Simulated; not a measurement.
CH4OSi, SMILES O=C[SiH3]: the interaction energy of a dimer with the counterpoise correction, run with an electronic-structure code through its Python package.

The script, `dimer.py`:
```python
import dft as az

FIRST = [
    ("O", (-1.7888, -0.9327, -0.2814)),
    ("C", (-0.6575, -0.9509, 0.0102)),
    ("Si", (0.3517, 0.605, -0.0161)),
    ("H", (-0.073, -1.8705, 0.2961)),
    ("H", (0.4672, 1.2173, -1.3709)),
    ("H", (-0.1088, 1.6441, 0.9578)),
    ("H", (1.8095, 0.2876, 0.4042)),
]
SECOND = [
    ("O", (0.4774, 2.3241, 2.8651)),
    ("C", (-0.3816, 1.6567, 3.2918)),
    ("Si", (-0.0049, 0.2461, 4.4355)),
    ("H", (-1.4757, 1.7677, 3.0472)),
    ("H", (0.8333, -0.8183, 3.8126)),
    ("H", (0.6124, 0.6646, 5.7332)),
    ("H", (-1.3222, -0.4661, 4.8358)),
]

def energy(atoms, ghosts=()):
    molecule = az.Crystal.molecule()
    for symbol, xyz in atoms:
        molecule = molecule.atom(symbol, xyz)
    calc = (
        molecule.calculation()
        .basis(gaussian="def2-SVP")
        .functional("pbe", dispersion="d4")
    )
    deck = calc.input()
    if ghosts:
        deck = deck.set(az.key.basis.gaussian.ghost_atoms, [{"symbol": s, "position_ang": list(xyz)} for s, xyz in ghosts])
    return az.Session.from_dict(deck).plan().execute().report["free_energy_ev"]


def main() -> None:
    both = energy(FIRST + SECOND)
    alone = energy(FIRST) + energy(SECOND)
    ghosted = energy(FIRST, SECOND) + energy(SECOND, FIRST)
    print(f"dimer {both:.6f} eV")
    print(f"interaction, uncorrected   {96.485332 * (both - alone):8.3f} kJ/mol")
    print(f"interaction, counterpoise  {96.485332 * (both - ghosted):8.3f} kJ/mol")
    print(f"basis-set superposition    {96.485332 * (alone - ghosted):8.3f} kJ/mol")


if __name__ == "__main__":
    main()
```

How large is the interaction at this pose, and how much of it is basis-set superposition?

Uncorrected it is 11.189 kJ/mol, with the counterpoise correction 15.659 kJ/mol; the difference, 4.470 kJ/mol, is the superposition error. In this basis both values are repulsive.

The run itself:

Output of `python dimer.py`:
```text
dimer -22025.665507 eV
interaction, uncorrected     11.189 kJ/mol
interaction, counterpoise    15.659 kJ/mol
basis-set superposition       4.471 kJ/mol
```

What to keep in mind:
- Total energies depend on the basis set; only differences at equal settings carry meaning.
- The dimer is a generated trial pose of unrelaxed monomers, not a minimum, so the figure is no binding energy, and the basis set is small.
- It ran for 12 s on 1 thread of Arm Neoverse V2, on a shared host, peak memory 0.21 GiB.
